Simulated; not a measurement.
# Ba3Y: which structure is lowest, part 3 of 4

Aim: relax 2 candidate structures of Ba3Y by the same steps and rank them by energy.

DFT PBE, scalar-relativistic, plane waves, PAW.

### Step 8. Rough relaxation on the coarse mesh (candidate B)

Input file input.yaml:

```yaml
crystal:
  lattice:
    - [7.4346014923, 0.0, 0.0]
    - [0.0, 7.4346014923, 0.0]
    - [0.0, 0.0, 7.4346014923]
  atoms:
    - { symbol: Ba, position: [0.5, 0.25, 0.0] }
    - { symbol: Ba, position: [0.5, 0.75, 0.0] }
    - { symbol: Ba, position: [0.0, 0.5, 0.25] }
    - { symbol: Ba, position: [0.25, 0.0, 0.5] }
    - { symbol: Ba, position: [0.75, 0.0, 0.5] }
    - { symbol: Ba, position: [0.0, 0.5, 0.75] }
    - { symbol: "Y", position: [0.0, 0.0, 0.0] }
    - { symbol: "Y", position: [0.5, 0.5, 0.5] }
basis:
  ecutwfc: 420
kpoints:
  mp_grid: { grid: [4, 4, 4] }
hamiltonian:
  xc: pbe
scf:
  occupations: { method: gaussian, width: 0.1 }
  lower_state_search: "off"
output:
  forces: true
  stress: true
  eigenvalues: true
relax:
  adjacent_minimum: "off"
  f_tol: 0.04
  max_steps: 70
  cell: { stress_tol: 0.4 }
```

Started as:

```bash
> dft run input.yaml --threads 1 --pin off --max-ram 2560MiB --backend cpu --events-out ev --progress --plain --runs-dir out
```

The log of the run:

```text
Warning: RAYON_NUM_THREADS=1 ignored (pool sized by the plan → 1); use --threads N
Engine: dft, x86_64-unknown-linux-gnu
Pseudopotentials: kind: paw
Pseudopotential: Ba, paw, valence charge 10, recommended cutoff 420 eV (normal), Ba.paw
Pseudopotential: Y, paw, valence charge 11, recommended cutoff 420 eV (normal), Y.paw
Functional definition: PBE
  parameter kappa = 0.804
  parameter beta = 0.06672455060314922
  exchange = pbe_x(kappa = kappa, mu = beta*pi^2/3)
  correlation = pbe_c(beta = beta)
Crystal: 8 atoms, lattice volume = 410.935 Å³
Basis set: ecut = 420 eV, 8121 PW (Γ), exchange–correlation on 100×100×100 points (8 copies of the dense FFT grid, shifted against one another)
Bands: 50, of which v1, the nominal top of the filled ones, is band 41 counted from 1 (40 counted from 0)
Symmetry: 48 space group operations
Space group: Pm-3n (ITA 223), of the structure as read, at distance tolerance 7.4e-5 Å
k-points: 10 of 64
Non-local potential: Ba, projectors of the file, l = 0: 3, l = 1: 2, l = 2: 2, l = 3: 2
Non-local potential: Y, projectors of the file, l = 0: 3, l = 1: 2, l = 2: 2, l = 3: 1
PAW form: soft (Blöchl's): semilocal exchange-correlation on the pseudo side does not see the compensation charge
PAW one-centre angular grid: Ba, 194 points (default); XC on 64 Gauss nodes
PAW one-centre angular grid: Y, 590 points (default); XC on 64 Gauss nodes
Initial density: superposition of atomic densities (neutral atoms: chi_scale 0, normalization atom), corrected by the library's trained network
Initial wavefunctions: pseudopotential atomic-orbital guess
Functional: x = pbe(κ = 0.804, μ = 0.2195149727645171), c = pbe(β = 0.06672455060314922)
SCF iter   1: F=—  HF=-43392.035059 eV  |F-HF|=—  |Δ(HF+E_count)|=         —  Δρ=1.32e-3  dr2=9.35e-3  ethr=1.77e-3  ⟨swp⟩=9.5  Hψ=2321  notcnv=0
preconditioner: auto → Kerker (q_TF=auto, 2.086 Å⁻¹)  [metal: Δε(μ)=0.035 eV  Ē_g=1.337 eV  σ=0.100 eV  W_gap=0.19  n_scr=80 (ndim 8)  ℏωp=7.8 eV  f_vac=0.000  D(μ)=25.87/eV (n_scr^D=250)]
SCF iter   2: F=—  HF=-43392.057131 eV  |F-HF|=—  |Δ(HF+E_count)|=   2.21e-2  Δρ=9.00e-4  dr2=3.99e-3  ethr=1.14e-5  ⟨swp⟩=3.0  Hψ=1029  notcnv=0
SCF iter   3: F=—  HF=-43392.058749 eV  |F-HF|=—  |Δ(HF+E_count)|=   1.62e-3  Δρ=4.12e-4  dr2=1.14e-3  ethr=4.87e-6  ⟨swp⟩=1.5  Hψ=679  notcnv=0
SCF iter   4: F=—  HF=-43392.058990 eV  |F-HF|=—  |Δ(HF+E_count)|=   2.40e-4  Δρ=6.65e-5  dr2=3.25e-5  ethr=1.39e-6  ⟨swp⟩=2.6  Hψ=857  notcnv=0
SCF iter   5: F=—  HF=-43392.058514 eV  |F-HF|=—  |Δ(HF+E_count)|=   4.76e-4  Δρ=1.55e-5  dr2=1.52e-6  ethr=3.97e-8  ⟨swp⟩=2.9  Hψ=994  notcnv=0
SCF iter   6: F=—  HF=-43392.058514 eV  |F-HF|=—  |Δ(HF+E_count)|=   2.92e-7  Δρ=4.52e-6  dr2=1.77e-7  ethr=1.86e-9  ⟨swp⟩=2.2  Hψ=636  notcnv=0
SCF iter   7: F=-43392.058514 eV  HF=-43392.058514 eV  |F-HF|=4.47e-9  |Δ(HF+E_count)|=   1.14e-9  Δρ=1.32e-6  dr2=1.65e-8  ethr=1.22e-10  ⟨swp⟩=9.3  Hψ=2334  notcnv=0
SCF 1 converged in 7 iterations: F = -43392.058514 eV  dr2 = 1.65e-8
relax step   1: F+E_penalty+E_count = -43392.05851431 eV  Δ(F+E_penalty+E_count) = +0.000e0 eV  max|allowed force component| = 7.991e-18 eV/Å  Δτ_max = 0.0000 Å  P = +0.451 GPa  Ω = 410.935 Å³  (7 SCF iters, dr2 threshold 1.00e-7 eV, accepted)
Crystal: 8 atoms, lattice volume = 417.115 Å³
Basis set: ecut = 420 eV, 8217 PW (Γ), exchange–correlation on 100×100×100 points (8 copies of the dense FFT grid, shifted against one another)
Initial density: handed on by an earlier stage of this run
Initial wavefunctions: those handed on with the density
iter 1 solved again at ethr=2.36e-6 eV; its pass at ethr=3.10e-3 eV (dr2=1.93e-3 eV) is discarded
SCF iter   1: F=—  HF=-43392.073042 eV  |F-HF|=—  |Δ(HF+E_count)|=         —  Δρ=4.08e-4  dr2=2.48e-3  ethr=2.36e-6  ⟨swp⟩=3.4  Hψ=2516  notcnv=0
preconditioner: auto → Kerker (q_TF=auto, 2.080 Å⁻¹)  [metal: Δε(μ)=0.033 eV  Ē_g=1.333 eV  σ=0.100 eV  W_gap=0.19  n_scr=80 (ndim 8)  ℏωp=7.7 eV  f_vac=0.000  D(μ)=26.29/eV (n_scr^D=256)]
SCF iter   2: F=—  HF=-43392.072760 eV  |F-HF|=—  |Δ(HF+E_count)|=   2.82e-4  Δρ=2.04e-4  dr2=5.24e-4  ethr=2.36e-6  ⟨swp⟩=2.0  Hψ=563  notcnv=0
SCF iter   3: F=—  HF=-43392.072705 eV  |F-HF|=—  |Δ(HF+E_count)|=   5.56e-5  Δρ=3.83e-5  dr2=8.81e-6  ethr=6.39e-7  ⟨swp⟩=2.0  Hψ=869  notcnv=0
SCF iter   4: F=—  HF=-43392.072219 eV  |F-HF|=—  |Δ(HF+E_count)|=   4.86e-4  Δρ=1.01e-5  dr2=1.42e-6  ethr=1.07e-8  ⟨swp⟩=3.1  Hψ=981  notcnv=0
iter 5 did not close the SCF: its close was put off for the readings that it lacked (scf_convergence_deferred on its scf_iter line)
SCF iter   5: F=-43392.072219 eV  HF=-43392.072219 eV  |F-HF|=3.23e-8  |Δ(HF+E_count)|=   6.47e-9  Δρ=2.78e-6  dr2=7.72e-8  ethr=1.74e-9  ⟨swp⟩=2.1  Hψ=596  notcnv=0
SCF iter   6: F=-43392.072219 eV  HF=-43392.072219 eV  |F-HF|=3.04e-9  |Δ(HF+E_count)|=   2.17e-9  Δρ=6.50e-7  dr2=5.73e-9  ethr=9.42e-11  ⟨swp⟩=4.4  Hψ=2234  notcnv=0
SCF 2 converged in 6 iterations: F = -43392.072219 eV  dr2 = 5.73e-9
relax step   2: F+E_penalty+E_count = -43392.07221902 eV  Δ(F+E_penalty+E_count) = -1.370e-2 eV  max|allowed force component| = 6.397e-18 eV/Å  Δτ_max = 0.0000 Å  P = +0.264 GPa  Ω = 417.115 Å³  energy of the carried Pulay correction = -6.404e-5 eV  (6 SCF iters, dr2 threshold 5.10e-7 eV, accepted)
Initial wavefunctions: pseudopotential atomic-orbital guess (no wavefunctions were taken with the density)
iter 1 solved again at ethr=7.40e-6 eV; its pass at ethr=3.10e-3 eV (dr2=6.07e-3 eV) is discarded
SCF iter   1: F=—  HF=-43392.072766 eV  |F-HF|=—  |Δ(HF+E_count)|=         —  Δρ=5.61e-6  dr2=2.00e-8  ethr=7.40e-6  ⟨swp⟩=3.3  Hψ=3544  notcnv=0
eigensolver tolerance schedule: the retry pair's looser diagonalisation over-reported the residual by 303446.24 of it (diagonalisation noise at an unbounded share of the residual, at the tolerance the schedule requests for it); recorded, not acted on — ethr = c·dr2/N_el stays at c = 1.0e-1
preconditioner: auto → Kerker (q_TF=auto, 2.080 Å⁻¹)  [metal: Δε(μ)=0.034 eV  Ē_g=1.335 eV  σ=0.100 eV  W_gap=0.19  n_scr=80 (ndim 8)  ℏωp=7.7 eV  f_vac=0.000  D(μ)=25.98/eV (n_scr^D=250)]
SCF iter   2: F=—  HF=-43392.072283 eV  |F-HF|=—  |Δ(HF+E_count)|=   4.83e-4  Δρ=2.71e-6  dr2=1.27e-8  ethr=2.44e-11  ⟨swp⟩=6.1  Hψ=2010  notcnv=0
SCF iter   3: F=—  HF=-43392.072283 eV  |F-HF|=—  |Δ(HF+E_count)|=   7.05e-8  Δρ=1.71e-6  dr2=5.16e-9  ethr=1.55e-11  ⟨swp⟩=1.3  Hψ=505  notcnv=0
iter 4 did not close the SCF: its close was put off for the readings that it lacked (scf_convergence_deferred on its scf_iter line)
SCF iter   4: F=-43392.072283 eV  HF=-43392.072283 eV  |F-HF|=9.46e-11  |Δ(HF+E_count)|=   4.40e-8  Δρ=1.23e-7  dr2=1.73e-10  ethr=6.30e-12  ⟨swp⟩=2.0  Hψ=610  notcnv=0
iter 5 did not close the SCF: its close was put off for the readings that it lacked (scf_convergence_deferred on its scf_iter line)
SCF iter   5: F=-43392.072283 eV  HF=-43392.072283 eV  |F-HF|=4.37e-11  |Δ(HF+E_count)|=  7.28e-12  Δρ=5.27e-8  dr2=4.09e-11  ethr=1.00e-12  ⟨swp⟩=2.0  Hψ=557  notcnv=0
SCF iter   6: F=-43392.072283 eV  HF=-43392.072283 eV  |F-HF|=3.64e-11  |Δ(HF+E_count)|=  1.46e-11  Δρ=2.06e-8  dr2=3.36e-12  ethr=1.00e-12  ⟨swp⟩=2.9  Hψ=1507  notcnv=0
SCF 3 converged in 6 iterations: F = -43392.072283 eV  dr2 = 3.36e-12
relax step   3: F+E_penalty+E_count = -43392.07228318 eV  Δ(F+E_penalty+E_count) = -6.415e-5 eV  max|allowed force component| = 1.270e-17 eV/Å  Δτ_max = 0.0000 Å  P = +0.264 GPa  Ω = 417.115 Å³  stress off target by 2.64e-1 GPa  SCF on the basis re-selected at this cell (its energy is not comparable with the rows above)  (6 SCF iters)
basis re-selected at this cell: Δ(F+E_penalty+E_count) = -6.415e-5 eV, ΔP = -0.000 GPa vs the last step (what re-selecting the basis moved, of the pressure what is left beyond the Pulay correction that the steps carried, after the strain that the cell walked since its last selection, with what the two solves' SCF thresholds leave and, on support functions, any second-order correction that the steps lacked; it is no measure of the basis error at this ecutwfc). This SCF's stress stands 2.64e-1 GPa from its target on what of the cell is left free (relax.cell.stress_tol is 4.00e-1 GPa) and its largest allowed force component is 1.27e-17 eV/Å (relax.f_tol is 4.00e-2 eV/Å): within both
SCF converged after 6 iterations
Free energy (F): -43392.072283 eV
Harris-Foulkes:  -43392.072283 eV  (|F-HF|=3.64e-11)
Internal energy: -43391.942371 eV  (E = F + TS)
E sigma→0 (E₀):  -43392.007327 eV
Entropy (-TS):   -0.129912 eV (-16.239 meV/atom)
Fermi energy:    7.019579 eV
--- Per-component energies (eV) ---
  E_band       = -747.623964
  E_kinetic    = 1608.682672
  E_local      = -3563.390089  (includes V_loc(G=0)·N_el)
  E_nonlocal   = 444.312648
  E_hartree    = 1141.304826
  E_xc         = -1344.703641
  E_vxc        = -1198.472103  (∫ρ·V_xc dr)
  E_paw        = -37006.019570  (= ΣΔE_a)
  E_vpaw       = -321.366789  (= ΣTr[D̂ρ^β])
  E_aug_tail   = -0.000004  (compensation charges beyond the density's cutoff)
  E_ewald      = -4672.129213
  E_smearing   = -0.129912  (= −TS)
  E_closure    = -0.000000  (closes the sum)
  Σ components = -43392.072283   (vs F -43392.072283, Δ=0.00e0)
--- Forces (eV/Å), atoms counted from 1 ---
  atom   1  Ba    -0.00000000    -0.00000000    -0.00000000
  atom   2  Ba     0.00000000     0.00000000     0.00000000
  atom   3  Ba     0.00000000     0.00000000     0.00000000
  atom   4  Ba    -0.00000000     0.00000000     0.00000000
  atom   5  Ba    -0.00000000    -0.00000000    -0.00000000
  atom   6  Ba    -0.00000000    -0.00000000     0.00000000
  atom   7  Y     -0.00000000     0.00000000    -0.00000000
  atom   8  Y      0.00000000     0.00000000     0.00000000
  max |Σ_I F_I| component: 4.77e-18 eV/Å
--- Stress (GPa, compression-positive) ---
        0.264320      -0.000000      -0.000000
       -0.000000       0.264320      -0.000000
       -0.000000      -0.000000       0.264320
  P = ⅓ Tr σ = 0.2643 GPa (2.643 kbar)
--- Band table (eV; the first three rows and the last of 10) ---
  k-point 0: bands = ["-36.9713", "-36.9713", "-21.6573", "-21.6272", "-21.6272", "-21.5258", "-21.5258", "-21.5258", "-16.9162", "-16.9162", "-16.9162", "-16.9161", "-16.9161", "-16.9161", "-7.4946", "-7.4946", "-7.3959", "-6.9626", "-6.9626", "-6.9626", "-6.7254", "-6.7254", "-6.7254", "-6.7089", "-6.7089", "-6.7089", "-6.6490", "-6.6490", "-6.6490", "-6.3633", "-6.3633", "-6.3633", "3.6374", "5.2531", "6.0454", "6.0454", "6.5106", "6.5106", "6.5106", "6.9704", "6.9704", "6.9704", "6.9814", "6.9814", "6.9814", "7.2778", "7.2778", "7.2778", "7.3210", "7.4968"]
  k-point 1: bands = ["-36.9713", "-36.9713", "-21.6503", "-21.6305", "-21.6152", "-21.5421", "-21.5258", "-21.5258", "-16.9162", "-16.9162", "-16.9161", "-16.9161", "-16.9160", "-16.9159", "-7.4880", "-7.4566", "-7.3030", "-6.9590", "-6.9590", "-6.9230", "-6.7551", "-6.7551", "-6.7463", "-6.7144", "-6.6718", "-6.6718", "-6.6603", "-6.6593", "-6.6593", "-6.5421", "-6.3639", "-6.3639", "3.8910", "5.0802", "5.8191", "6.1087", "6.4248", "6.4248", "6.6848", "6.8174", "6.9692", "6.9692", "7.0050", "7.0788", "7.0788", "7.1475", "7.3635", "7.3645", "7.3645", "7.5040"]
  k-point 2: bands = ["-36.9713", "-36.9713", "-21.6391", "-21.6391", "-21.5803", "-21.5803", "-21.5258", "-21.5258", "-16.9163", "-16.9163", "-16.9161", "-16.9161", "-16.9158", "-16.9158", "-7.4706", "-7.4706", "-6.9559", "-6.9559", "-6.9461", "-6.9461", "-6.8319", "-6.8319", "-6.7638", "-6.7638", "-6.6875", "-6.6875", "-6.6776", "-6.6776", "-6.6470", "-6.6470", "-6.3645", "-6.3645", "4.5202", "4.5202", "5.7595", "5.7595", "6.3657", "6.3657", "6.8722", "6.8722", "7.0979", "7.0979", "7.1226", "7.1226", "7.2439", "7.2439", "7.2648", "7.2648", "7.5271", "7.5271"]
  k-point 9: bands = ["-36.9713", "-36.9713", "-21.5822", "-21.5822", "-21.5822", "-21.5822", "-21.5822", "-21.5822", "-16.9159", "-16.9159", "-16.9159", "-16.9159", "-16.9159", "-16.9159", "-6.9730", "-6.9730", "-6.9730", "-6.9730", "-6.9730", "-6.9730", "-6.9202", "-6.9202", "-6.7348", "-6.7348", "-6.7348", "-6.7348", "-6.7348", "-6.7348", "-6.6884", "-6.6884", "-6.6884", "-6.6884", "5.3604", "5.3604", "6.0582", "6.0582", "6.0582", "6.0582", "6.0582", "6.0582", "7.0388", "7.0388", "7.0388", "7.0388", "7.3269", "7.3269", "7.3269", "7.3269", "7.3269", "7.3269"]
--- Relaxed structure (2 steps of the walk, 2 accepted, 1 SCFs on fresh bases) ---
  F+E_penalty+E_count = -43392.07228318 eV   max|allowed force component| = 1.270e-17 eV/Å   (the final SCF, on the basis selected at the relaxed cell)
  cell:  # Å, volume = 417.1146 Å³
    - [7.4716833022952995, -1.7654357823549661e-34, 2.5679065925163143e-34]
    - [-5.617295671129438e-34, 7.4716833022952995, 9.629649721936178e-35]
    - [3.209883240645393e-34, 9.629649721936178e-35, 7.4716833022952995]
  atoms:
    - { symbol: Ba, position: [0.5, 0.25, -7.015924486942609e-36] }
    - { symbol: Ba, position: [0.5, 0.75, 1.0254043480916125e-35] }
    - { symbol: Ba, position: [3.049228719325057e-35, 0.5, 0.25] }
    - { symbol: Ba, position: [0.25, -3.116689531699506e-35, 0.5] }
    - { symbol: Ba, position: [0.75, 8.972288045801608e-35, 0.5] }
    - { symbol: Ba, position: [1.3222319225391838e-35, 0.5, 0.75] }
    - { symbol: Y, position: [-3.8587584678184355e-35, -3.1166895316995056e-35, -2.6984324949779267e-36] }
    - { symbol: Y, position: [0.5, 0.5, 0.5] }
```

Run time: 65 s. Hardware: 1 thread of Intel Xeon Platinum 8259CL at 2.50GHz (Skylake/Cascade Lake), shared host; peak memory 0.71 GiB.

Step by step:

```
step  energy from step 1 (eV/cell)  largest force component (eV/Å)  pressure (GPa)  volume (Å³)
   1                        0.0000                          0.0000            0.45       410.93
   2                       -0.0137                          0.0000            0.26       417.11
   3                       -0.0138                          0.0000            0.26       417.11
```

Step 1 is the start. Step 3 repeats the geometry before it on a plane-wave basis chosen anew for that cell, so its energy need not be comparable with the rows above.

|  | before | after | change |
| --- | --- | --- | --- |
| a (Å) | 7.435 | 7.472 | +0.5 % |
| b (Å) | 7.435 | 7.472 | +0.5 % |
| c (Å) | 7.435 | 7.472 | +0.5 % |
| volume (Å³/atom) | 51.37 | 52.14 | +1.5 % |
| shortest distance (Å) | 3.717 | 3.736 | +0.5 % |
| space group (0.01 Å) | Pm-3n | Pm-3n | same |

Forces and stress were held to the start's 48 operations: a distortion of lower symmetry was not tested.

[end of part 3 of 4]
